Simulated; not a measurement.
# Ba (bcc type): how the settings move a single-point run

Question: which choices in the input matter for Ba (bcc type)?

Method: reference: DFT, LDA, all-electron LAPW, scalar-relativistic.

## 1. The structure to begin with

Symmetry: Im-3m, No. 229, cubic system. The conventional cell has a = 3.646 Å, b = 3.646 Å, c = 3.646 Å, α = 90.00°, β = 90.00°, γ = 90.00°. Ba (site symmetry m-3m) is surrounded by 8 Ba at 3.16 Å.

Coordinates:

```cif
data_structure
_symmetry_space_group_name_H-M 'P 1'
_symmetry_Int_Tables_number 1
_cell_length_a 3.1575
_cell_length_b 3.1575
_cell_length_c 3.1575
_cell_angle_alpha 109.471
_cell_angle_beta 109.471
_cell_angle_gamma 109.471
_cell_volume 24.23
loop_
_atom_site_label
_atom_site_type_symbol
_atom_site_fract_x
_atom_site_fract_y
_atom_site_fract_z
_atom_site_occupancy
Ba1 Ba 0.00000 0.00000 0.00000 1
```

## 2. The reference run

Input file input.yaml:

```yaml
crystal:
  lattice:
    - [-1.8230033834, 1.8230033834, 1.8230033834]
    - [1.8230033834, -1.8230033834, 1.8230033834]
    - [1.8230033834, 1.8230033834, -1.8230033834]
  atoms:
    - { symbol: Ba, position: [0.0, 0.0, 0.0] }
kpoints:
  mp_grid: { grid: [11, 11, 11] }
  band_path:
    path:
      - [0.0, 0.0, 0.0]
      - [0.5, -0.5, 0.5]
      - [0.0, 0.0, 0.5]
      - [0.0, 0.0, 0.0]
      - [0.25, 0.25, 0.25]
      - [0.5, -0.5, 0.5]
      - [0.25, 0.25, 0.25]
      - [0.0, 0.0, 0.5]
    npoints: 8
scf:
  occupations: { method: fermi_dirac, width: 0.05 }
hamiltonian:
  xc: lda
  pseudopotentials: { kind: all_electron, lapw: { basis_error: 0.001 } }
output:
  forces: true
  stress: true
  eigenvalues: true
  populations: true
  dos: { projected: true, de: 0.2, e_range: [-14, 8] }
```

On the command line:

```console
dft run input.yaml --threads 1 --pin off --max-ram 2048MiB --backend cpu --events-out ev --progress --plain --runs-dir out
```

From the output:

```text
[...]
Basis set: ecut = 157.12800314186796 eV, 87 PW (Γ), exchange–correlation at level 2
[...]
k-points: 56 of 1331
[...]
SCF iter   1: F=—  HF=-221201.383007 eV  |F-HF|=—  |Δ(HF+E_count)|=         —  Δρ=7.25e-3  dr2=1.23e-2  ethr=4.35e-5  ⟨swp⟩=3.4  Hψ=7004  notcnv=0
preconditioner: auto → Kerker (q_TF=auto, 2.795 Å⁻¹)  [metal: Δε(μ)=0.110 eV  Ē_g=14.023 eV  σ=0.050 eV  W_gap=0.44  n_scr=12 (ndim 8)  ℏωp=21.3 eV  f_vac=0.000  D(μ)=0.87/eV (n_scr^D=12)]
SCF iter   2: F=—  HF=-221201.217759 eV  |F-HF|=—  |Δ(HF+E_count)|=   1.65e-1  Δρ=2.81e-3  dr2=1.94e-3  ethr=4.35e-5  ⟨swp⟩=3.1  Hψ=3681  notcnv=0  defer=1
[...]
SCF iter   6: F=—  HF=-221201.208563 eV  |F-HF|=—  |Δ(HF+E_count)|=   3.59e-7  Δρ=5.11e-5  dr2=7.19e-7  ethr=4.69e-8  ⟨swp⟩=2.0  Hψ=3249  notcnv=0
SCF iter   7: F=-221201.208563 eV  HF=-221201.208563 eV  |F-HF|=3.93e-9  |Δ(HF+E_count)|=   7.99e-8  Δρ=1.57e-5  dr2=5.68e-8  ethr=2.57e-9  ⟨swp⟩=2.0  Hψ=3249  notcnv=0
[...]
SCF converged after 7 iterations
Free energy (F): -221201.208563 eV
[...]
E sigma→0 (E₀):  -221201.203916 eV
[...]
Fermi energy:    22.110507 eV
[...]
  P = ⅓ Tr σ = 25.2201 GPa (252.201 kbar)
[...]
```

Run time: 5.8 s. Hardware: 1 thread of Arm Neoverse V2, shared host; peak memory 0.23 GiB.

## 3. Changing settings: dispersion d4, xc_grid 3

input.yaml: that of step 2 with these lines changed.

```diff
@@ -25,2 +25,3 @@
   pseudopotentials: { kind: all_electron, lapw: { basis_error: 0.001 } }
+  dispersion: d4
 output:
@@ -30,2 +31,3 @@
   populations: true
-  dos: { projected: true, de: 0.2, e_range: [-14, 8] }
+basis:
+  xc_grid: 3
```

On the command line:

```console
dft run input.yaml --threads 1 --pin off --max-ram 2048MiB --backend cpu --events-out ev --progress --plain --runs-dir out
```

What it wrote, shortened:

```text
Warning: the engine holds no damping parameters fitted to this dispersion correction and functional, so the run takes those fitted to pbe (hamiltonian.dispersion, under Limitations)
Ba: projections on atomic orbitals take those of the free atom 1s2 2s2 2p6 3s2 3p6 3d10 4s2 4p6 4d10 5s2 5p6 6s2, of charge +0.00 (hamiltonian.pseudopotentials.projection_atoms)
LAPW: plane waves up to 6.422 Å⁻¹, error target 1.0e-3 eV per atom; small_component_spin mean_spin; Ba in spheres of 1.579 Å, 28 of its electrons in bands, Dirac shells []
[...]
Pseudopotentials: kind: all_electron
Pseudopotential: Ba, LAPW, valence charge 28, Koelling and Harmon's equation, gaussian nucleus
Functional definition: SPW92
[...]
Crystal: 1 atoms, lattice volume = 24.234 Å³
Basis set: ecut = 157.12800314186796 eV, 87 PW (Γ), exchange–correlation at level 3
Bands: 18, of which v1, the nominal top of the filled ones, is band 14 counted from 1 (13 counted from 0)
Symmetry: 48 space group operations
Space group: Im-3m (ITA 229), of the structure as read, at distance tolerance 2.9e-5 Å
k-points: 56 of 1331
[...]
SCF iter   1: F=—  HF=-221201.690565 eV  |F-HF|=—  |Δ(HF+E_count)|=         —  Δρ=7.25e-3  dr2=1.23e-2  ethr=4.35e-5  ⟨swp⟩=3.4  Hψ=7004  notcnv=0
[...]
SCF iter   7: F=-221201.516121 eV  HF=-221201.516121 eV  |F-HF|=4.07e-9  |Δ(HF+E_count)|=   7.97e-8  Δρ=1.57e-5  dr2=5.68e-8  ethr=2.57e-9  ⟨swp⟩=2.0  Hψ=3249  notcnv=0
[...]
NSCF: frozen V_eff on 57 k-points
SCF converged after 7 iterations
Free energy (F): -221201.516121 eV
[...]
E sigma→0 (E₀):  -221201.511474 eV
Entropy (-TS):   -0.009293 eV (-9.293 meV/atom)
Fermi energy:    22.110507 eV
[...]
--- Forces (eV/Å), atoms counted from 1 ---
  atom   1  Ba    -0.00000000     0.00000000    -0.00000000
[...]
--- Stress (GPa, compression-positive) ---
       23.228713      -0.000000       0.000000
       -0.000000      23.228713       0.000000
        0.000000       0.000000      23.228713
  P = ⅓ Tr σ = 23.2287 GPa (232.287 kbar)
--- Band table (eV; the first three rows and the last of 56) ---
  k-point 0: bands = ["-214.8560", "-152.2456", "-152.2456", "-152.2456", "-61.3964", "-61.3964", "-61.3964", "-61.3800", "-61.3800", "-7.4235", "10.8535", "10.8535", "10.8535", "21.2248", "24.6221", "24.6221", "24.6221", "26.6577"]
[...]
--- Löwdin populations: 1 site ---
  site symbol       q [e]
     0     Ba     54.5964
  spilling = 0.025065 (of n_electrons = 56.000000)
```

Run time: 5.8 s. Hardware: 1 thread of Arm Neoverse V2, shared host; peak memory 0.22 GiB.

The energy moves by -307.6 meV/atom, nearly all of it the dispersion term itself (-307.6 meV/atom); that offset belongs to the model and is no gain or loss of stability; the pressure goes from 25.2 to 23.2 GPa. The damping parameters are borrowed, as the log notes.

## 4. Changed: mixing.algorithm anderson, mixing.beta 0.2, mixing.ndim 8, xc pbe, accuracy medium

input.yaml: that of step 2 with these lines changed.

```diff
@@ -22,4 +22,5 @@
   occupations: { method: fermi_dirac, width: 0.05 }
+  mixing: { algorithm: anderson, beta: 0.2, ndim: 8 }
 hamiltonian:
-  xc: lda
+  xc: pbe
   pseudopotentials: { kind: all_electron, lapw: { basis_error: 0.001 } }
@@ -30,2 +31,2 @@
   populations: true
-  dos: { projected: true, de: 0.2, e_range: [-14, 8] }
+accuracy: medium
```

On the command line:

```console
dft run input.yaml --threads 1 --pin off --max-ram 2048MiB --backend cpu --events-out ev --progress --plain --runs-dir out
```

What it wrote, shortened:

```text
Ba: projections on atomic orbitals take those of the free atom 1s2 2s2 2p6 3s2 3p6 3d10 4s2 4p6 4d10 5s2 5p6 6s2, of charge +0.00 (hamiltonian.pseudopotentials.projection_atoms)
LAPW: plane waves up to 6.416 Å⁻¹, error target 1.0e-3 eV per atom; small_component_spin mean_spin; Ba in spheres of 1.579 Å, 28 of its electrons in bands, Dirac shells []
[...]
[... 2 set-up lines as earlier in the session ...]
Functional definition: PBE
[...]
Crystal: 1 atoms, lattice volume = 24.234 Å³
Basis set: ecut = 156.8426249774952 eV, 87 PW (Γ), exchange–correlation at level 2
Bands: 18, of which v1, the nominal top of the filled ones, is band 14 counted from 1 (13 counted from 0)
[... 2 set-up lines as earlier in the session ...]
k-points: 56 of 1331
[...]
Free energy (F): -221370.330708 eV
[...]
E sigma→0 (E₀):  -221370.326059 eV
Entropy (-TS):   -0.009297 eV (-9.297 meV/atom)
Fermi energy:    22.394917 eV
[...]
--- Forces (eV/Å), atoms counted from 1 ---
  atom   1  Ba     0.00000000     0.00000000     0.00000000
[...]
--- Stress (GPa, compression-positive) ---
       31.542457      -0.000000       0.000000
       -0.000000      31.542457       0.000000
        0.000000       0.000000      31.542457
  P = ⅓ Tr σ = 31.5425 GPa (315.425 kbar)
--- Band table (eV; the first three rows and the last of 56) ---
  k-point 0: bands = ["-215.3507", "-152.4771", "-152.4771", "-152.4771", "-61.2723", "-61.2723", "-61.2723", "-61.2553", "-61.2553", "-7.0972", "11.1074", "11.1074", "11.1074", "21.5978", "24.9024", "24.9024", "24.9024", "26.9802"]
[...]
--- Löwdin populations: 1 site ---
  site symbol       q [e]
     0     Ba     54.5883
  spilling = 0.025208 (of n_electrons = 56.000000)
```

Wall time 6.7 s (1 thread of Arm Neoverse V2, shared host); peak memory 0.23 GiB.

After a change of functional the difference of the totals has no physical meaning; the pressure goes from 25.2 to 31.5 GPa. The accuracy level changed too.

## 5. All runs together

```tsv
run	ending	energy change	pressure (GPa)	gap (eV)	force (eV/Å)	cycles	time
reference	converged	0	25.2	0.00	0.00	7	5.8 s
1: dispersion d4, xc_grid 3	converged	-307.6 meV/atom (offset of the dispersion model)	23.2	0.00	0.00	7	5.8 s
2: mixing.algorithm anderson, mixing.beta 0.2, mixing.ndim 8, xc pbe, accuracy medium	converged	not comparable	31.5	0.00	0.00	10	6.7 s
```

Times don't compare one to one where runs were asked for different outputs or read a saved state (see the inputs); cycles may leave out searches for a lower state.

Residual by cycle in the longest SCF loop of each run; runs are numbered as in the table. The quantity is the density residual dr2, in eV.

```tsv
cycle	reference	run 1	run 2
1	0.0123	0.0123	0.0167
2	0.00194	0.00194	0.00991
3	4.9e-4	4.9e-4	0.00136
4	1.5e-4	1.5e-4	4.4e-4
5	1.3e-5	1.3e-5	3.4e-4
6	7.2e-7	7.2e-7	2.2e-5
7	5.7e-8	5.7e-8	1.8e-6
8	-	-	1.2e-6
9	-	-	3.2e-7
10	-	-	1.8e-9
```

What this shows: The pressure spans 23.2 to 31.5 GPa over the reference and the converged variants. The structure is not at rest: the sound run finds 25 GPa, so these are no properties of the relaxed crystal. 
